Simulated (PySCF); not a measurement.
# C10H14B3N3, a rigid stack of rings: interaction energy, part 3 of 3

PySCF 2.14.0. Atoms count from 0, parts from 1. Earlier steps stand in the parts before.

### Step 7. Interaction energy: parallel, height 3.4, slip 1.5 Å, twist 120°

Job settings and geometry (Å):

```
{"job": {"kind": "inter", "xc": "BLYP", "basis": "def2-SVP", "disp": "d3bj"}, "charge": 0, "multiplicity": 1, "parts": [{"atoms": "0-11", "charge": 0, "multiplicity": 1}, {"atoms": "12-29", "charge": 0, "multiplicity": 1}]}
B      0.528711    -1.337690     0.000062
N      1.379644    -0.204546     0.000304
B      0.894212     1.126758    -0.000359
N     -0.512534     1.296634     0.000070
B     -1.423158     0.211027     0.000288
N     -0.866874    -1.092184    -0.000364
H      0.959727    -2.431094     0.000389
H      2.377133    -0.352595     0.000177
H      1.624236     2.047748     0.000191
H     -0.882833     2.234452    -0.000819
H     -2.585679     0.383398    -0.001025
H     -1.493224    -1.882452    -0.001138
C      0.164575     2.312366     3.400909
C      1.550439     2.186094     3.404228
C      1.879902     0.829170     3.401069
C      3.157912     0.303607     3.398681
C      3.545991    -1.028498     3.396471
C      2.750863    -2.166307     3.400814
C      1.368001    -2.286474     3.404085
C      0.408556    -1.284212     3.400104
C      0.592202     0.085347     3.397459
C     -0.418442     1.048907     3.396179
H     -0.374035     3.244042     3.401771
H      2.257761     2.995335     3.409469
H      3.960327     1.033939     3.398366
H      4.614647    -1.206615     3.392729
H      3.292752    -3.105606     3.401564
H      0.988241    -3.301246     3.408835
H     -0.625055    -1.613955     3.399461
H     -1.472844     0.840982     3.392576
```

Method: BLYP-D3(BJ)/def2-SVP interaction energy, counterpoise and uncorrected, gas phase.

What it wrote:

```text
part 1, own basis, geometry of the cluster: E = -242.3807428289 (as before)

part 2, own basis, geometry of the cluster
coarse grid: 15824 points
cycle   1  E = -385.1803677725  dE =  1.436e+00  |g| = 5.743e-01  |ddm| = 6.179e+00
cycle   2  E = -384.9831227127  dE =  1.972e-01  |g| = 9.670e-01  |ddm| = 2.233e+00
cycle   3  E = -385.1941172933  dE = -2.110e-01  |g| = 4.959e-01  |ddm| = 1.875e+00
cycle   4  E = -385.2845051117  dE = -9.039e-02  |g| = 6.429e-02  |ddm| = 7.387e-01
cycle   5  E = -385.2851965785  dE = -6.915e-04  |g| = 4.530e-02  |ddm| = 1.541e-01
cycle   6  E = -385.2856987758  dE = -5.022e-04  |g| = 1.226e-02  |ddm| = 6.183e-02
cycle   7  E = -385.2857397068  dE = -4.093e-05  |g| = 3.779e-03  |ddm| = 2.079e-02
cycle   8  E = -385.2857433821  dE = -3.675e-06  |g| = 8.410e-04  |ddm| = 5.199e-03
final grid: 155056 points
cycle   9  E = -385.3812856142  dE = -6.044e-05  |g| = 8.685e-03  |ddm| = 8.532e-02
cycle  10  E = -385.3812683770  dE =  1.724e-05  |g| = 1.168e-02  |ddm| = 3.110e-02
cycle  11  E = -385.3813066433  dE = -3.827e-05  |g| = 1.992e-03  |ddm| = 1.954e-02
cycle  12  E = -385.3813076667  dE = -1.023e-06  |g| = 6.576e-04  |ddm| = 3.080e-03
cycle  13  E = -385.3813077587  dE = -9.202e-08  |g| = 4.159e-04  |ddm| = 1.365e-03
cycle  14  E = -385.3813078163  dE = -5.761e-08  |g| = 9.001e-05  |ddm| = 6.201e-04
cycle  15  E = -385.3813078183  dE = -2.000e-09  |g| = 5.157e-05  |ddm| = 1.903e-04
cycle  16  E = -385.3813078191  dE = -8.406e-10  |g| = 8.828e-06  |ddm| = 7.394e-05
converged SCF energy = -385.3813078191

part 1, own basis, relaxed alone: E = -242.3807442699 (as before)

part 2, own basis, relaxed alone: E = -385.3812944376 (as before)

cluster
final grid: 253888 points
cycle   1  E = -627.7569819414  dE = -4.794e-03  |g| = 3.344e-02  |ddm| = 8.414e-01
cycle   2  E = -627.7543542654  dE =  2.628e-03  |g| = 9.488e-02  |ddm| = 1.821e-01
cycle   3  E = -627.7571743373  dE = -2.820e-03  |g| = 2.164e-02  |ddm| = 1.438e-01
cycle   4  E = -627.7573260851  dE = -1.517e-04  |g| = 5.103e-03  |ddm| = 3.230e-02
cycle   5  E = -627.7573337540  dE = -7.669e-06  |g| = 1.587e-03  |ddm| = 8.472e-03
cycle   6  E = -627.7573345170  dE = -7.630e-07  |g| = 4.709e-04  |ddm| = 2.672e-03
cycle   7  E = -627.7573345717  dE = -5.473e-08  |g| = 1.489e-04  |ddm| = 7.103e-04
cycle   8  E = -627.7573345768  dE = -5.080e-09  |g| = 6.540e-05  |ddm| = 2.476e-04
cycle   9  E = -627.7573345779  dE = -1.099e-09  |g| = 1.490e-05  |ddm| = 1.036e-04
cycle  10  E = -627.7573345779  dE = -4.911e-11  |g| = 6.911e-06  |ddm| = 2.478e-05
converged SCF energy = -627.7573345779

part 1 in the basis of the cluster
final grid: 253888 points
cycle   1  E = -242.3825350436  dE = -1.811e-03  |g| = 3.451e-03  |ddm| = 4.815e-01
cycle   2  E = -242.3825314122  dE =  3.631e-06  |g| = 5.719e-03  |ddm| = 1.153e-02
cycle   3  E = -242.3825388828  dE = -7.471e-06  |g| = 7.465e-04  |ddm| = 5.261e-03
cycle   4  E = -242.3825389971  dE = -1.142e-07  |g| = 3.243e-04  |ddm| = 1.039e-03
cycle   5  E = -242.3825390230  dE = -2.593e-08  |g| = 1.019e-04  |ddm| = 3.734e-04
cycle   6  E = -242.3825390252  dE = -2.204e-09  |g| = 3.759e-05  |ddm| = 1.057e-04
cycle   7  E = -242.3825390255  dE = -3.278e-10  |g| = 4.291e-06  |ddm| = 3.109e-05
converged SCF energy = -242.3825390255

part 2 in the basis of the cluster
final grid: 253888 points
cycle   1  E = -385.3833489695  dE = -2.035e-03  |g| = 5.085e-03  |ddm| = 3.819e-01
cycle   2  E = -385.3833368525  dE =  1.212e-05  |g| = 8.235e-03  |ddm| = 2.614e-02
cycle   3  E = -385.3833517728  dE = -1.492e-05  |g| = 4.011e-03  |ddm| = 1.628e-02
cycle   4  E = -385.3833574089  dE = -5.636e-06  |g| = 8.842e-04  |ddm| = 6.203e-03
cycle   5  E = -385.3833575849  dE = -1.760e-07  |g| = 5.167e-04  |ddm| = 1.941e-03
cycle   6  E = -385.3833576582  dE = -7.327e-08  |g| = 1.284e-04  |ddm| = 7.396e-04
cycle   7  E = -385.3833576620  dE = -3.772e-09  |g| = 5.873e-05  |ddm| = 2.382e-04
cycle   8  E = -385.3833576630  dE = -1.088e-09  |g| = 1.615e-05  |ddm| = 1.084e-04
cycle   9  E = -385.3833576631  dE = -6.878e-11  |g| = 6.922e-06  |ddm| = 2.950e-05
converged SCF energy = -385.3833576631

Interaction energy (kcal/mol)
  counterpoise       -4.584
  uncorrected        -7.005
  dispersion part    -9.956
  deformation        -0.007
  binding            -4.591

Decomposition of the uncorrected value (kcal/mol)
  electrostatic      -1.443
  Pauli               7.625
  orbital            -3.230
  dispersion         -9.956

Charge of each part in the cluster: -0.005 0.005
```

It took 4.9 min on 1 thread of Intel Xeon at 2.50GHz, shared host; peak memory 0.79 GiB.

Counterpoise interaction energy: -4.58 kcal/mol.

### Step 8. Counterpoise and decomposition: parallel, height 3.4, slip 1.5 Å, twist 180°

Job settings and geometry (Å):

```
{"job": {"kind": "inter", "xc": "BLYP", "basis": "def2-SVP", "disp": "d3bj"}, "charge": 0, "multiplicity": 1, "parts": [{"atoms": "0-11", "charge": 0, "multiplicity": 1}, {"atoms": "12-29", "charge": 0, "multiplicity": 1}]}
B      0.528711    -1.337690     0.000062
N      1.379644    -0.204546     0.000304
B      0.894212     1.126758    -0.000359
N     -0.512534     1.296634     0.000070
B     -1.423158     0.211027     0.000288
N     -0.866874    -1.092184    -0.000364
H      0.959727    -2.431094     0.000389
H      2.377133    -0.352595     0.000177
H      1.624236     2.047748     0.000191
H     -0.882833     2.234452    -0.000819
H     -2.585679     0.383398    -0.001025
H     -1.493224    -1.882452    -0.001138
C     -1.170281    -0.000329     3.400909
C     -0.367994     1.136728     3.404228
C      0.971869     0.743590     3.401069
C      2.066025     1.587597     3.398681
C      3.413701     1.257631     3.396471
C      4.001509     0.000126     3.400814
C      3.414145    -1.257552     3.404085
C      2.066438    -1.587324     3.400104
C      0.972189    -0.743503     3.397459
C     -0.367601    -1.136966     3.396179
H     -2.246440    -0.000940     3.401771
H     -0.715156     2.153908     3.409469
H      1.834746     2.647675     3.398366
H      4.102282     2.094056     3.392729
H      5.085909    -0.000235     3.401564
H      4.103083    -2.093820     3.408835
H      1.835199    -2.647329     3.399461
H     -0.714734    -2.154068     3.392576
```

Level: BLYP-D3(BJ)/def2-SVP interaction energy, counterpoise and uncorrected, gas phase.

What it wrote:

```text
part 1, own basis, geometry of the cluster: E = -242.3807428289 (as before)

part 2, own basis, geometry of the cluster
coarse grid: 15824 points
cycle   1  E = -385.1793362525  dE =  1.436e+00  |g| = 5.746e-01  |ddm| = 6.171e+00
cycle   2  E = -384.9809146097  dE =  1.984e-01  |g| = 9.689e-01  |ddm| = 2.235e+00
cycle   3  E = -385.1926263454  dE = -2.117e-01  |g| = 4.974e-01  |ddm| = 1.877e+00
cycle   4  E = -385.2836019385  dE = -9.098e-02  |g| = 6.450e-02  |ddm| = 7.407e-01
cycle   5  E = -385.2842916239  dE = -6.897e-04  |g| = 4.566e-02  |ddm| = 1.543e-01
cycle   6  E = -385.2848026710  dE = -5.110e-04  |g| = 1.231e-02  |ddm| = 6.231e-02
cycle   7  E = -385.2848438998  dE = -4.123e-05  |g| = 3.873e-03  |ddm| = 2.104e-02
cycle   8  E = -385.2848477738  dE = -3.874e-06  |g| = 8.443e-04  |ddm| = 5.312e-03
final grid: 155056 points
cycle   9  E = -385.3812616677  dE = -6.568e-05  |g| = 8.845e-03  |ddm| = 9.996e-02
cycle  10  E = -385.3812399010  dE =  2.177e-05  |g| = 1.248e-02  |ddm| = 3.097e-02
cycle  11  E = -385.3812816604  dE = -4.176e-05  |g| = 3.131e-03  |ddm| = 1.972e-02
cycle  12  E = -385.3812843662  dE = -2.706e-06  |g| = 9.255e-04  |ddm| = 4.549e-03
cycle  13  E = -385.3812846288  dE = -2.625e-07  |g| = 3.974e-04  |ddm| = 1.718e-03
cycle  14  E = -385.3812846815  dE = -5.271e-08  |g| = 6.420e-05  |ddm| = 6.450e-04
cycle  15  E = -385.3812846821  dE = -6.530e-10  |g| = 4.320e-05  |ddm| = 1.422e-04
cycle  16  E = -385.3812846826  dE = -4.886e-10  |g| = 6.176e-06  |ddm| = 5.520e-05
converged SCF energy = -385.3812846826

part 1, own basis, relaxed alone: E = -242.3807442699 (as before)

part 2, own basis, relaxed alone: E = -385.3812944376 (as before)

cluster
final grid: 253888 points
cycle   1  E = -627.7556111294  dE = -4.786e-03  |g| = 4.273e-02  |ddm| = 9.696e-01
cycle   2  E = -627.7487225102  dE =  6.889e-03  |g| = 1.453e-01  |ddm| = 2.600e-01
cycle   3  E = -627.7560929209  dE = -7.370e-03  |g| = 2.075e-02  |ddm| = 2.086e-01
cycle   4  E = -627.7562204068  dE = -1.275e-04  |g| = 4.167e-03  |ddm| = 3.058e-02
cycle   5  E = -627.7562249258  dE = -4.519e-06  |g| = 1.066e-03  |ddm| = 6.242e-03
cycle   6  E = -627.7562251705  dE = -2.447e-07  |g| = 5.670e-04  |ddm| = 2.114e-03
cycle   7  E = -627.7562252498  dE = -7.928e-08  |g| = 1.994e-04  |ddm| = 9.087e-04
cycle   8  E = -627.7562252600  dE = -1.020e-08  |g| = 9.056e-05  |ddm| = 3.864e-04
cycle   9  E = -627.7562252625  dE = -2.483e-09  |g| = 1.255e-05  |ddm| = 1.401e-04
cycle  10  E = -627.7562252625  dE = -4.661e-11  |g| = 3.825e-06  |ddm| = 2.342e-05
converged SCF energy = -627.7562252625

part 1 in the basis of the cluster
final grid: 253888 points
cycle   1  E = -242.3826981070  dE = -1.967e-03  |g| = 3.710e-03  |ddm| = 6.417e-01
cycle   2  E = -242.3826935021  dE =  4.605e-06  |g| = 6.266e-03  |ddm| = 1.268e-02
cycle   3  E = -242.3827024930  dE = -8.991e-06  |g| = 7.443e-04  |ddm| = 5.976e-03
cycle   4  E = -242.3827026091  dE = -1.161e-07  |g| = 3.231e-04  |ddm| = 1.095e-03
cycle   5  E = -242.3827026367  dE = -2.758e-08  |g| = 4.667e-05  |ddm| = 3.533e-04
cycle   6  E = -242.3827026370  dE = -3.397e-10  |g| = 3.272e-05  |ddm| = 6.694e-05
cycle   7  E = -242.3827026373  dE = -2.512e-10  |g| = 4.476e-06  |ddm| = 2.784e-05
converged SCF energy = -242.3827026373

part 2 in the basis of the cluster
final grid: 253888 points
cycle   1  E = -385.3833973371  dE = -2.128e-03  |g| = 5.289e-03  |ddm| = 3.619e-01
cycle   2  E = -385.3833806093  dE =  1.673e-05  |g| = 9.137e-03  |ddm| = 2.852e-02
cycle   3  E = -385.3833989697  dE = -1.836e-05  |g| = 4.557e-03  |ddm| = 1.794e-02
cycle   4  E = -385.3834064968  dE = -7.527e-06  |g| = 8.460e-04  |ddm| = 6.885e-03
cycle   5  E = -385.3834066383  dE = -1.415e-07  |g| = 5.122e-04  |ddm| = 1.874e-03
cycle   6  E = -385.3834067086  dE = -7.024e-08  |g| = 1.092e-04  |ddm| = 7.251e-04
cycle   7  E = -385.3834067117  dE = -3.138e-09  |g| = 3.986e-05  |ddm| = 1.930e-04
cycle   8  E = -385.3834067121  dE = -4.494e-10  |g| = 9.345e-06  |ddm| = 6.274e-05
converged SCF energy = -385.3834067121

Interaction energy (kcal/mol)
  counterpoise       -4.074
  uncorrected        -6.653
  dispersion part   -10.277
  deformation         0.007
  binding            -4.067

Decomposition of the uncorrected value (kcal/mol)
  electrostatic      -1.766
  Pauli               8.779
  orbital            -3.389
  dispersion        -10.277

Charge of each part in the cluster: -0.006 0.006
```

Wall time 4.9 min (1 thread of Intel Xeon at 2.50GHz, shared host); peak memory 0.8 GiB.

Counterpoise interaction energy: -4.07 kcal/mol.

### Step 9. Side by side

Energies in kcal/mol, with wall time:

```tsv
run	counterpoise	BSSE	electrostatic	Pauli	orbital	dispersion	time
parallel, height 3.4, slip 0 Å, twist 0°	-5.43	2.85	-1.88	9.13	-4.04	-11.47	7.9 min
parallel, height 3.4, slip 1.5 Å, twist 15°	-4.42	2.52	-1.89	8.62	-3.33	-10.34	6.1 min
parallel, height 3.4, slip 0 Å, twist 30°	-5.22	2.82	-1.88	9.23	-3.92	-11.47	6.2 min
parallel, height 3.4, slip 0 Å, twist 60°	-5.14	2.79	-1.86	9.23	-3.83	-11.48	5.7 min
parallel, height 3.4, slip 1.5 Å, twist 90°	-4.80	2.36	-1.39	7.30	-3.18	-9.89	5 min
parallel, height 3.4, slip 1.5 Å, twist 120°	-4.58	2.42	-1.44	7.63	-3.23	-9.96	4.9 min
parallel, height 3.4, slip 1.5 Å, twist 180°	-4.07	2.58	-1.77	8.78	-3.39	-10.28	4.9 min
```

### Step 10. Results

This closing draws on all 3 parts.

| quantity | value |
| --- | --- |
| range of the interaction energy over the runs of this table | -5.43 to -4.07 kcal/mol |

What this shows: The interaction energy runs from -5.43 (parallel, height 3.4, slip 0 Å, twist 0°) to -4.07 kcal/mol (parallel, height 3.4, slip 1.5 Å, twist 180°); the stacks are rigid, not relaxed.
